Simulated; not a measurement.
**AlCl2(SMe) (CH3AlCl2S): two vibrations frozen in**

Aim: map the energy of AlCl2(SMe) (CH₃AlCl₂S) over two coordinates, and find its wells, ridges and stiffness.

The runs use an electronic-structure code; RKS B3LYP-D4/def2-SVP.

**1. The starting structure**

8 atoms, charge 0, spin multiplicity 1.

Atoms are counted from 1 here; the program's logs count them from 0.

Bond lengths: Al1–Cl2 2.112 Å, Al1–Cl3 2.103 Å, Al1–S4 2.170 Å, S4–C5 1.845 Å, C5–H6 1.105 Å, C5–H7 1.106 Å, C5–H8 1.106 Å. Angles: Cl2–Al1–Cl3 119.9°, Cl2–Al1–S4 121.4°, Cl3–Al1–S4 118.7°, Al1–S4–C5 102.8°, S4–C5–H6 112.2°, S4–C5–H7 107.9°, S4–C5–H8 108.5°, H6–C5–H7 109.4°, H6–C5–H8 109.4°, H7–C5–H8 109.4°.

Coordinates:

```xyz
8

Al    0.2879    1.4904   -0.7300
Cl    2.2802    1.1496   -0.1163
Cl   -0.2061    3.2621   -1.7502
S    -1.2793    0.0415   -0.3401
C    -0.3925   -1.2803    0.5935
H     0.6967   -1.0990    0.6423
H    -0.5822   -2.2421    0.0821
H    -0.8048   -1.3222    1.6187
```

This geometry comes from a loose relaxation at PBE in a small basis, which is not shown.

**4. Setting up the map**

The axes are (1) normal mode 5 (189 cm⁻¹): 11 values from −2.14 amu½·Å; (2) normal mode 6 (217 cm⁻¹): 11 values from −1.710 amu½·Å.

Nothing else is relaxed (straight displacements along the two mass-weighted modes). Energies count from the relaxed molecule at the same level. Points are written as (first, second).

Displacement patterns for an amplitude of 1 (Å):

| atom | x1 | y1 | z1 | x2 | y2 | z2 |
| --- | --- | --- | --- | --- | --- | --- |
| Al1 | -0.029 | 0.079 | 0.148 | -0.003 | -0.048 | 0.025 |
| Cl2 | 0.008 | -0.021 | -0.040 | 0.021 | 0.014 | -0.003 |
| Cl3 | 0.007 | -0.019 | -0.036 | 0.006 | -0.062 | 0.034 |
| S4 | 0.008 | -0.022 | -0.042 | -0.075 | 0.034 | -0.033 |
| C5 | -0.001 | 0.002 | 0.004 | 0.093 | 0.126 | -0.049 |
| H6 | -0.011 | 0.029 | 0.055 | 0.078 | 0.228 | -0.106 |
| H7 | 0.055 | 0.004 | -0.015 | 0.163 | 0.098 | -0.020 |
| H8 | -0.049 | -0.023 | -0.020 | 0.162 | 0.098 | -0.021 |

(The set-up runs are not shown.)

**5. Point (−0.86 amu½·Å, −0.342 amu½·Å)**

Input file input.yaml:

```yaml
crystal:
  periodic: [false, false, false]
  atoms:
    - { symbol: Al, position_ang: [0.31194, 1.44025, -0.87059] }
    - { symbol: Cl, position_ang: [2.262594, 1.152053, -0.120437] }
    - { symbol: Cl, position_ang: [-0.203657, 3.287517, -1.745703] }
    - { symbol: S, position_ang: [-1.263123, 0.079298, -0.244418] }
    - { symbol: C, position_ang: [-0.423475, -1.325455, 0.616556] }
    - { symbol: H, position_ang: [0.66323, -1.177454, 0.690827] }
    - { symbol: H, position_ang: [-0.638738, -2.25091, 0.06132] }
    - { symbol: H, position_ang: [-0.851854, -1.39624, 1.626027] }
basis:
  gaussian: { orbitals: def2-SVP }
hamiltonian:
  xc: { name: B3LYP }
  dispersion: d4
output:
  forces: true
```

On the command line:

```bash
$ dft run input.yaml --threads 1 --pin off --max-ram 2560MiB --backend cpu --events-out ev --progress --plain --runs-dir out
```

Further runs follow: all other points of the grid.

Q: Predict the outcome of this session. Wanted: lowest point; highest computed point; dipole moment.

The runs gave:

| quantity | value |
| --- | --- |
| lowest point | (0.00 amu½·Å, 0.000 amu½·Å), 0.0 kJ/mol |
| highest computed point | (2.14 amu½·Å, 1.710 amu½·Å), 59.4 kJ/mol above the lowest |
| dipole moment (D) | 1.77 at (0.00 amu½·Å, −1.710 amu½·Å) to 2.78 at (−2.14 amu½·Å, 1.710 amu½·Å); 1.94 at the lowest point |
| time for the whole task | 14 min on 1 thread, shared host |

In words: The lowest computed point is at (0.00 amu½·Å, 0.000 amu½·Å), 0.0 kJ/mol from the relaxed molecule at the same level. No other kind of well shows on this grid. The highest computed point, (2.14 amu½·Å, 1.710 amu½·Å), lies 59.4 kJ/mol above the lowest. Round the minimum the two coordinates are nearly uncoupled.

Hardware used for the timed run behind this: one thread of Arm Neoverse V1. The machine was shared, and the program was a development build.
